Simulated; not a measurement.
# An In vacancy in wurtzite InP, 95 atoms, charge −3

Wanted: geometry and frontier levels of the defect cell, compared across PBEsol and HSE06.

Method: density functional theory, PAW datasets, plane waves.

## 1. The starting cell

95 atoms (47 In, 48 P); a = 12.447 Å, b = 14.373 Å, c = 13.616 Å, α = 90.00°, β = 90.00°, γ = 90.00°. All atoms were shaken off their sites by about 0.02 Å along each axis. Defect site 1: (0.500, 0.417, 0.500).

Steps to follow: (2) PBEsol relaxation at the single k point (¼, ¼, ¼), on 1 × NVIDIA H100 80GB HBM3 with 4 threads of AMD EPYC 7R13; (3) HSE06 single point at the single k point (¼, ¼, ¼), on 1 × NVIDIA H100 80GB HBM3 with 4 threads of AMD EPYC 7R13.

## 2. Relaxation of the positions (PBEsol)

Contents of in.yaml:

```yaml
crystal:
  lattice:
    - [12.447363, 0.000000, 0.000000]
    - [0.000002, 14.372976, 0.000000]
    - [0.000000, 0.000000, 13.616190]
  atoms:
    - { symbol: In, position: [0.995620, 0.166688, 0.999005] }
    - { symbol: In, position: [0.998509, 0.164796, 0.499031] }
    - { symbol: In, position: [0.336532, 0.166713, 0.999138] }
    - { symbol: In, position: [0.332713, 0.165003, 0.501919] }
    - { symbol: In, position: [0.169620, 0.416507, 0.999220] }
    - { symbol: In, position: [0.168849, 0.414010, 0.502379] }
    - { symbol: In, position: [0.000317, 0.666924, 0.002146] }
    - { symbol: In, position: [0.997066, 0.666695, 0.501001] }
    - { symbol: In, position: [0.667076, 0.166976, 0.999896] }
    - { symbol: In, position: [0.667621, 0.165731, 0.499751] }
    - { symbol: In, position: [0.496917, 0.416086, 0.999634] }
    - { symbol: In, position: [0.334433, 0.667124, 0.000530] }
    - { symbol: In, position: [0.331466, 0.664556, 0.498994] }
    - { symbol: In, position: [0.166643, 0.916975, 0.998631] }
    - { symbol: In, position: [0.166513, 0.916893, 0.501014] }
    - { symbol: In, position: [0.833540, 0.415878, 0.999464] }
    - { symbol: In, position: [0.836626, 0.415009, 0.499920] }
    - { symbol: In, position: [0.664164, 0.666826, 0.001480] }
    - { symbol: In, position: [0.666062, 0.666059, 0.499930] }
    - { symbol: In, position: [0.501202, 0.916068, 0.000495] }
    - { symbol: In, position: [0.498909, 0.916884, 0.500743] }
    - { symbol: In, position: [0.833369, 0.915653, 0.001400] }
    - { symbol: In, position: [0.832128, 0.917400, 0.501188] }
    - { symbol: In, position: [0.168274, 0.082324, 0.252550] }
    - { symbol: In, position: [0.166189, 0.080483, 0.749871] }
    - { symbol: In, position: [0.996407, 0.333911, 0.251600] }
    - { symbol: In, position: [0.000196, 0.335324, 0.750251] }
    - { symbol: In, position: [0.501535, 0.084658, 0.248920] }
    - { symbol: In, position: [0.498386, 0.083507, 0.749053] }
    - { symbol: In, position: [0.332442, 0.335162, 0.251032] }
    - { symbol: In, position: [0.332340, 0.335471, 0.750712] }
    - { symbol: In, position: [0.165774, 0.581511, 0.250259] }
    - { symbol: In, position: [0.163102, 0.581790, 0.748806] }
    - { symbol: In, position: [0.000339, 0.833348, 0.249231] }
    - { symbol: In, position: [0.999730, 0.832407, 0.750309] }
    - { symbol: In, position: [0.837442, 0.082239, 0.247945] }
    - { symbol: In, position: [0.831287, 0.083418, 0.748526] }
    - { symbol: In, position: [0.665342, 0.330876, 0.249265] }
    - { symbol: In, position: [0.668208, 0.336534, 0.751709] }
    - { symbol: In, position: [0.499230, 0.582610, 0.249309] }
    - { symbol: In, position: [0.501244, 0.586573, 0.750931] }
    - { symbol: In, position: [0.335923, 0.833465, 0.253062] }
    - { symbol: In, position: [0.334523, 0.836392, 0.750894] }
    - { symbol: In, position: [0.834672, 0.584565, 0.249390] }
    - { symbol: In, position: [0.832644, 0.581742, 0.750759] }
    - { symbol: In, position: [0.665006, 0.833872, 0.252160] }
    - { symbol: In, position: [0.667174, 0.830276, 0.752300] }
    - { symbol: P, position: [0.998029, 0.165969, 0.186545] }
    - { symbol: P, position: [0.000135, 0.164395, 0.686812] }
    - { symbol: P, position: [0.336497, 0.166766, 0.186380] }
    - { symbol: P, position: [0.336528, 0.166504, 0.687955] }
    - { symbol: P, position: [0.166111, 0.415779, 0.188386] }
    - { symbol: P, position: [0.168873, 0.415762, 0.686670] }
    - { symbol: P, position: [0.002272, 0.667361, 0.188109] }
    - { symbol: P, position: [0.000973, 0.666817, 0.685670] }
    - { symbol: P, position: [0.665723, 0.165800, 0.186810] }
    - { symbol: P, position: [0.662065, 0.166132, 0.687427] }
    - { symbol: P, position: [0.499741, 0.416650, 0.186626] }
    - { symbol: P, position: [0.500061, 0.414957, 0.687855] }
    - { symbol: P, position: [0.333176, 0.666387, 0.188180] }
    - { symbol: P, position: [0.333221, 0.667169, 0.688009] }
    - { symbol: P, position: [0.167225, 0.918957, 0.185439] }
    - { symbol: P, position: [0.167023, 0.914220, 0.688629] }
    - { symbol: P, position: [0.831918, 0.416099, 0.186135] }
    - { symbol: P, position: [0.833766, 0.416233, 0.688595] }
    - { symbol: P, position: [0.668066, 0.663971, 0.188755] }
    - { symbol: P, position: [0.668082, 0.664438, 0.686725] }
    - { symbol: P, position: [0.502223, 0.917787, 0.184442] }
    - { symbol: P, position: [0.500304, 0.915443, 0.687103] }
    - { symbol: P, position: [0.832817, 0.917482, 0.187952] }
    - { symbol: P, position: [0.830797, 0.916680, 0.688405] }
    - { symbol: P, position: [0.168079, 0.083599, 0.435837] }
    - { symbol: P, position: [0.166690, 0.084413, 0.934984] }
    - { symbol: P, position: [0.996863, 0.334229, 0.437492] }
    - { symbol: P, position: [0.997708, 0.334992, 0.934382] }
    - { symbol: P, position: [0.501555, 0.085453, 0.437834] }
    - { symbol: P, position: [0.499234, 0.082364, 0.938092] }
    - { symbol: P, position: [0.334488, 0.334892, 0.439754] }
    - { symbol: P, position: [0.331459, 0.334518, 0.937967] }
    - { symbol: P, position: [0.166597, 0.582151, 0.437515] }
    - { symbol: P, position: [0.168201, 0.582477, 0.940237] }
    - { symbol: P, position: [0.998833, 0.833662, 0.436345] }
    - { symbol: P, position: [0.001781, 0.831284, 0.938624] }
    - { symbol: P, position: [0.831789, 0.082728, 0.435904] }
    - { symbol: P, position: [0.835048, 0.083415, 0.936983] }
    - { symbol: P, position: [0.665476, 0.335298, 0.438154] }
    - { symbol: P, position: [0.666911, 0.332653, 0.939396] }
    - { symbol: P, position: [0.499917, 0.584675, 0.437068] }
    - { symbol: P, position: [0.498825, 0.584425, 0.936235] }
    - { symbol: P, position: [0.332570, 0.833942, 0.439337] }
    - { symbol: P, position: [0.335337, 0.833280, 0.937666] }
    - { symbol: P, position: [0.833493, 0.582269, 0.439785] }
    - { symbol: P, position: [0.833290, 0.583271, 0.938358] }
    - { symbol: P, position: [0.668767, 0.833323, 0.434422] }
    - { symbol: P, position: [0.666189, 0.832398, 0.937778] }
  symmetry: { detect: false }
kpoints:
  mp_grid: { grid: [1, 1, 1], shift: [0.25, 0.25, 0.25] }
hamiltonian:
  xc: pbesol
total_charge: -3
scf:
  occupations: { method: fermi_dirac, width: 0.01 }
relax:
  f_tol: 0.03
  max_steps: 80
  escape_saddle: false
  adjacent_minimum: "off"
output:
  forces: true
  eigenvalues: true
  populations: true
  charged_corrections: { epsilon: 12.5 }
  write_density: true
  write_potential: true
  elf: true
  volumetric_format: npy
```

The run is started by

```console
$ dft run in.yaml --threads 4 --pin off --max-ram 61750MiB --runs-dir r --events-out ev --progress --plain --backend cuda --devices 0, --max-vram 37GiB
```

Standard output:

```text
Pseudopotentials: kind: paw
Functional definition: PBEsol
  exchange = pbesol_x
  correlation = pbesol_c
Crystal: 95 atoms, lattice volume = 2436.013 Å³
Basis set: ecut = 420 eV, 47573 PW (Γ), exchange–correlation on 180×200×192 points (8 copies of the dense FFT grid, shifted against one another)
Bands: 522, of which v1, the nominal top of the filled ones, is band 427 counted from 1 (426 counted from 0)
Symmetry: 1 space group operations
k-points: 1
Non-local potential: In, projectors of the file, l = 0: 2, l = 1: 2, l = 2: 2, l = 3: 2
Non-local potential: P, projectors of the file, l = 0: 2, l = 1: 2, l = 2: 2
PAW form: soft (Blöchl's): semilocal exchange-correlation on the pseudo side does not see the compensation charge
PAW frozen core: In, regenerated for the run's functional, and the local potential with it (the file was generated under x = pbe(κ = 0.804, μ = 0.2195149727645171), c = pbe(β = 0.06672455060314922))
PAW frozen core: P, regenerated for the run's functional, and the local potential with it (the file was generated under x = pbe(κ = 0.804, μ = 0.2195149727645171), c = pbe(β = 0.06672455060314922))
PAW one-centre angular grid: In, 590 points (default); XC on 64 Gauss nodes
PAW one-centre angular grid: P, 110 points (default); XC on 64 Gauss nodes
Initial density: superposition of atomic densities (neutral atoms scaled as one to the charged cell's electrons: chi_scale 0, normalization atom), corrected by the library's trained network
Initial wavefunctions: pseudopotential atomic-orbital guess
Functional: x = pbesol(κ = 0.804, μ = 0.12345679012345678), c = pbesol(β = 0.046)
SCF iter   1: F=—  HF=-295211.342555 eV  |F-HF|=—  |Δ(HF+E_count)|=         —  Δρ=1.06e-2  dr2=4.47e0  ethr=1.77e-3  ⟨swp⟩=8.0  Hψ=2195  notcnv=0  defer=29
preconditioner: auto → Resta (q_TF=auto, 2.291 Å⁻¹)  ε∞=3.9  [insulator: Δε(μ)=1.327 eV  Ē_g=12.913 eV  σ=0.010 eV  W_gap=1.00  n_scr=510 (ndim 8)  ℏωp=22.0 eV  f_vac=0.032  D(μ)=0.00/eV (n_scr^D=0)  ε∞_Penn≈3.9]
SCF iter   2: F=—  HF=-295210.142814 eV  |F-HF|=—  |Δ(HF+E_count)|=    1.20e0  Δρ=3.55e-3  dr2=4.98e-1  ethr=5.23e-4  ⟨swp⟩=3.0  Hψ=1038  notcnv=0  defer=89
SCF iter   3: F=—  HF=-295209.996720 eV  |F-HF|=—  |Δ(HF+E_count)|=   1.46e-1  Δρ=1.18e-3  dr2=1.01e-1  ethr=5.84e-5  ⟨swp⟩=4.0  Hψ=1012  notcnv=0  defer=89
SCF iter   4: F=—  HF=-295209.981748 eV  |F-HF|=—  |Δ(HF+E_count)|=   1.50e-2  Δρ=4.90e-4  dr2=1.33e-2  ethr=1.18e-5  ⟨swp⟩=2.0  Hψ=587  notcnv=0  defer=89
SCF iter   5: F=—  HF=-295209.981589 eV  |F-HF|=—  |Δ(HF+E_count)|=   1.60e-4  Δρ=1.60e-4  dr2=1.07e-3  ethr=1.55e-6  ⟨swp⟩=3.0  Hψ=677  notcnv=0  defer=89
SCF iter   6: F=—  HF=-295209.982359 eV  |F-HF|=—  |Δ(HF+E_count)|=   7.70e-4  Δρ=5.23e-5  dr2=2.36e-4  ethr=1.26e-7  ⟨swp⟩=3.0  Hψ=630  notcnv=0  defer=89
SCF iter   7: F=—  HF=-295209.982453 eV  |F-HF|=—  |Δ(HF+E_count)|=   9.39e-5  Δρ=2.28e-5  dr2=5.69e-5  ethr=2.76e-8  ⟨swp⟩=3.0  Hψ=635  notcnv=0  defer=89
SCF iter   8: F=-295209.982461 eV  HF=-295209.982460 eV  |F-HF|=1.92e-6  |Δ(HF+E_count)|=   6.61e-6  Δρ=6.24e-6  dr2=1.73e-6  ethr=2.63e-9  ⟨swp⟩=22.0  Hψ=6158  notcnv=0
SCF 1 converged in 8 iterations: F = -295209.982461 eV  dr2 = 1.73e-6
relax step   1: F+E_penalty+E_count = -295209.98246144 eV  Δ(F+E_penalty+E_count) = +0.000e0 eV  max|allowed force component| = 1.162e0 eV/Å  Δτ_max = 0.0000 Å  (8 SCF iters, dr2 threshold 2.25e-5 eV, accepted)
[... 12 lines left out ...]
relax step   2: F+E_penalty+E_count = -295211.40600824 eV  Δ(F+E_penalty+E_count) = -1.424e0 eV  max|allowed force component| = 4.396e-1 eV/Å  Δτ_max = 0.1953 Å  (7 SCF iters, dr2 threshold 8.45e-5 eV, accepted)
[... 2 lines left out ...]
relax step   3: F+E_penalty+E_count = -295211.58633278 eV  Δ(F+E_penalty+E_count) = -1.803e-1 eV  max|allowed force component| = 1.669e-1 eV/Å  Δτ_max = 0.1542 Å  (7 SCF iters, dr2 threshold 1.21e-5 eV, accepted)
[... 4 lines left out ...]
relax step   4: F+E_penalty+E_count = -295211.59790272 eV  Δ(F+E_penalty+E_count) = -1.157e-2 eV  max|allowed force component| = 8.909e-2 eV/Å  Δτ_max = 0.0464 Å  (6 SCF iters, dr2 threshold 3.99e-6 eV, accepted)
[... 8 lines left out ...]
relax step   5: F+E_penalty+E_count = -295211.60424984 eV  Δ(F+E_penalty+E_count) = -6.347e-3 eV  max|allowed force component| = 3.342e-2 eV/Å  Δτ_max = 0.0241 Å  (6 SCF iters, dr2 threshold 1.14e-6 eV, accepted)
[... 8 lines left out ...]
relax step   6: F+E_penalty+E_count = -295211.60535941 eV  Δ(F+E_penalty+E_count) = -1.110e-3 eV  max|allowed force component| = 2.572e-3 eV/Å  Δτ_max = 0.0062 Å  (6 SCF iters, accepted)
SCF converged after 6 iterations
Free energy (F): -295211.605359 eV
Harris-Foulkes:  -295211.605359 eV  (|F-HF|=3.14e-8)
Internal energy: -295211.605359 eV  (E = F + TS)
E sigma→0 (E₀):  -295211.605359 eV
Fermi energy:    7.484246 eV
--- Per-component energies (eV) ---
  E_band       = -2700.356799
  E_kinetic    = 14812.937477
  E_local      = -66783.035570  (includes V_loc(G=0)·N_el)
  E_nonlocal   = 18972.072193
  E_hartree    = 26282.463124
  E_xc         = -12959.445861
  E_vxc        = -7607.796954  (∫ρ·V_xc dr)
  E_paw        = -218588.569668  (= ΣΔE_a)
  E_vpaw       = -14659.461077  (= ΣTr[D̂ρ^β])
  E_aug_tail   = 0.001349  (compensation charges beyond the density's cutoff)
  E_ewald      = -56961.328431
  E_core_change = 13.300029  (= ΣΔE_core)
  E_smearing   = -0.000000  (= −TS)
  E_closure    = 0.000000  (closes the sum)
  E_deformation_potential = -38.357435  (in the stress; not in F)
  Σ components = -295211.605359   (vs F -295211.605359, Δ=0.00e0)
--- Forces (eV/Å), atoms counted from 1 ---
  atom   1  In    -0.00070921     0.00085834     0.00135460
  atom   2  In    -0.00035187    -0.00066555    -0.00126438
[... 2 atoms left out ...]
  atom   5  In     0.00109738    -0.00046677     0.00257151
  atom   6  In    -0.00134250     0.00048215    -0.00088959
[... 3 atoms left out ...]
  atom  10  In    -0.00057677    -0.00118776    -0.00228065
[... 2 atoms left out ...]
  atom  13  In     0.00030369     0.00037257    -0.00048814
[... 3 atoms left out ...]
  atom  17  In     0.00212319    -0.00004080    -0.00149436
[... 1 atom left out ...]
  atom  19  In    -0.00058343     0.00049329    -0.00025943
[... 10 atoms left out ...]
  atom  30  In    -0.00208550    -0.00048124    -0.00087978
[... 1 atom left out ...]
  atom  32  In    -0.00043224     0.00134157     0.00194875
[... 7 atoms left out ...]
  atom  40  In     0.00021690     0.00245304    -0.00037840
  atom  41  In    -0.00001744    -0.00137327    -0.00202834
[... 2 atoms left out ...]
  atom  44  In     0.00122276     0.00123810     0.00234477
[... 14 atoms left out ...]
  atom  59  P     -0.00025072     0.00127747    -0.00007853
[... 18 atoms left out ...]
  atom  78  P      0.00078289     0.00062118     0.00219301
[... 7 atoms left out ...]
  atom  86  P     -0.00059692     0.00020366     0.00143671
[... 1 atom left out ...]
  atom  88  P     -0.00003474    -0.00179041     0.00109544
[... 7 atoms left out ...]
  max |Σ_I F_I| component: 1.45e-5 eV/Å
--- Charged-cell corrections in eV (Makov–Payne, q = -3.000 e, ε = 12.500) ---
  F (periodic)     = -295211.605359  (uncorrected; the corrections below are reported, never added to it)
  E_corr1          = +1.087245  (monopole, q²α_M/2εL)
  F Makov-Payne    = -295210.518114  (F + E_corr1; no measured alignment; for a localised charge, not one spread in a band: unchecked)
--- Band table (eV) ---
  k-point 0: bands = [... 415 lower levels ..., "5.8283", "5.8608", "5.8992", "5.9898", "6.0407", "6.1087", "6.1878", "6.2259", "6.3277", "6.5066", "6.6530", "6.7746", "8.1939", "8.3301", "8.3788", "8.4195", "8.4511", "8.4804", "8.6643", "8.6984", "8.7110", "8.7283", "8.7528", "8.7806", ... 83 higher levels ...]
--- Relaxed structure (6 steps of the walk, 6 accepted, 0 SCFs on fresh bases) ---
  F+E_penalty+E_count = -295211.60535941 eV   max|allowed force component| = 2.572e-3 eV/Å
  atoms:
    - { symbol: In, position: [1.0002396934267435, 0.1670696855454577, 1.0002376501878814] }
    - { symbol: In, position: [1.0003412408502053, 0.16754823959140464, 0.4977512384837462] }
[... 3 atoms left out ...]
    - { symbol: In, position: [0.17748429383509456, 0.41088885801373365, 0.4960152312879469] }
[... 6 atoms left out ...]
    - { symbol: In, position: [0.34429215937001684, 0.6603914020107832, 0.4958954085952545] }
[... 5 atoms left out ...]
    - { symbol: In, position: [0.6559208703692526, 0.6602403407314739, 0.4960687552898712] }
[... 10 atoms left out ...]
    - { symbol: In, position: [0.33461875542250474, 0.33431616695472266, 0.262441359470324] }
[... 9 atoms left out ...]
    - { symbol: In, position: [0.49966510122720814, 0.581711447387462, 0.26239998348815996] }
[... 18 atoms left out ...]
    - { symbol: P, position: [0.4998599094498126, 0.41640986235276267, 0.6627848555715778] }
[... 18 atoms left out ...]
    - { symbol: P, position: [0.3576331710636633, 0.3454784900539683, 0.44635686456375356] }
[... 7 atoms left out ...]
    - { symbol: P, position: [0.6426595252928736, 0.34563224133012416, 0.44671298542684373] }
[... 1 atom left out ...]
    - { symbol: P, position: [0.4997885942121327, 0.5588008915440524, 0.44626141024896876] }
[... 7 atoms left out; the next input holds them all, rounded ...]
--- Löwdin populations: 95 sites ---
  site symbol       q [e]
     0     In     12.7476
     1     In     12.7481
[... 3 atoms left out ...]
     5     In     12.7671
[... 6 atoms left out ...]
    12     In     12.7674
[... 5 atoms left out ...]
    18     In     12.7651
[... 10 atoms left out ...]
    29     In     12.7674
[... 9 atoms left out ...]
    39     In     12.7684
[... 18 atoms left out ...]
    58      P      5.2514
[... 18 atoms left out ...]
    77      P      5.2496
[... 7 atoms left out ...]
    85      P      5.2553
[... 1 atom left out ...]
    87      P      5.2523
[... 7 atoms left out ...]
  spilling = 0.002550 (of n_electrons = 854.000000)
```

It took 29 s on 1 × NVIDIA H100 80GB HBM3 with 4 threads of AMD EPYC 7R13, shared host; peak host memory 1.8 GiB.

Recorded steps of the relaxation:

```csv
accepted step,energy change (eV),largest force component (eV/Å),SCF cycles
1,0.000,1.162,8
2,-1.424,0.440,7
3,-1.604,0.167,7
4,-1.615,0.089,6
5,-1.622,0.033,6
6,-1.623,0.003,6
```

Largest shifts, less the median shift:

```
atom  shift (Å)      dx      dy      dz
 P88      0.394   0.000  -0.371   0.132
 P86      0.342  -0.282   0.149   0.123
 P78      0.342   0.290   0.153   0.097
 P59      0.335  -0.001   0.022  -0.335
In41      0.209  -0.019  -0.203  -0.046
 In4      0.201   0.020   0.187  -0.072
In38      0.197   0.000   0.049   0.191
In40      0.185   0.007  -0.012   0.185
```

Neighbours of the vacant site, before and after:

```
atom  before (Å)  after (Å)  own shift (Å)
 P88       2.563      2.170          0.392
 P78       2.510      2.173          0.338
 P86       2.514      2.173          0.341
 P59       2.557      2.215          0.342
```

Spacing of the frontier levels at the single k point (¼, ¼, ¼): 1.42 eV (6.775 to 8.194 eV).

Density in a lattice plane of the grid's cell (edges 14.37 and 13.62 Å, at 0.500 of the third edge), which holds In and P.

Ten even steps from ' ' (0.01 e/Å³) to '@' (13.05 e/Å³):
```
                                            ..  
                                                
                                                
  ..++..                  ::==                  
  ..**..                  --++                  
                                                
                                                
                                            ..  
                                          ::@@::
                                            ..  
                                                
                                                
  ..**..                  ::%%..                
  ..++..                  ..--                  
                                                
                                                
                    ..                      ..  
                  ::@@::                  ::@@::
```
Columns run along the first of these edges and rows up along the second, over one cell in 24 and 18 even steps from the bottom left corner. Atoms in the plane (fractional): In at (0.42, 0.00), In at (0.92, 1.00), In at (0.92, 0.50), In at (0.08, 0.25), In at (0.09, 0.75), In at (0.58, 0.26), In at (0.57, 0.75), P at (0.42, 0.19), P at (0.42, 0.66), P at (0.92, 0.19), P at (0.92, 0.69), P at (0.09, 0.44), P at (0.08, 0.94), P at (0.56, 0.45), P at (0.58, 0.94).

ELF in the same plane.

Values, 12 rows by 12 columns:
```
0.73 0.03 0.62 0.02 0.13 0.22 0.75 0.03 0.62 0.02 0.15 0.24
0.19 0.37 0.23 0.01 0.04 0.05 0.24 0.37 0.21 0.01 0.03 0.04
0.34 0.00 0.22 0.03 0.38 0.58 0.24 0.00 0.21 0.02 0.50 0.72
0.73 0.25 0.16 0.02 0.65 0.02 0.73 0.24 0.12 0.02 0.61 0.07
0.20 0.04 0.03 0.01 0.32 0.92 0.21 0.05 0.03 0.01 0.22 0.34
0.30 0.74 0.54 0.02 0.07 0.03 0.89 0.74 0.36 0.03 0.21 0.00
0.69 0.06 0.62 0.02 0.09 0.04 0.90 0.37 0.39 0.02 0.15 0.24
0.20 0.32 0.23 0.01 0.03 0.04 0.26 0.26 0.26 0.01 0.03 0.04
0.33 0.00 0.21 0.02 0.53 0.69 0.32 0.00 0.20 0.02 0.50 0.71
0.73 0.23 0.15 0.02 0.63 0.11 0.73 0.20 0.11 0.02 0.62 0.08
0.20 0.04 0.03 0.01 0.24 0.29 0.21 0.04 0.03 0.01 0.23 0.33
0.31 0.72 0.50 0.02 0.21 0.00 0.32 0.72 0.48 0.02 0.22 0.00
```
Columns run along the first of these edges and rows up along the second, over one cell in 12 and 12 even steps from the bottom left corner. Atoms in the plane (fractional): In at (0.42, 0.00), In at (0.92, 1.00), In at (0.92, 0.50), In at (0.08, 0.25), In at (0.09, 0.75), In at (0.58, 0.26), In at (0.57, 0.75), P at (0.42, 0.19), P at (0.42, 0.66), P at (0.92, 0.19), P at (0.92, 0.69), P at (0.09, 0.44), P at (0.08, 0.94), P at (0.56, 0.45), P at (0.58, 0.94).

Both are smooth fields of the valence electrons: close to the nuclei they are not physical.

Outside the cores ELF peaks at 0.94 beside P, off the lines to its neighbours, 0.9 Å from P; 0.90 on the P–In line, 0.9 Å from P; 0.90 in the shell around P, 0.8 Å from P.

[end of part 1 of 2]
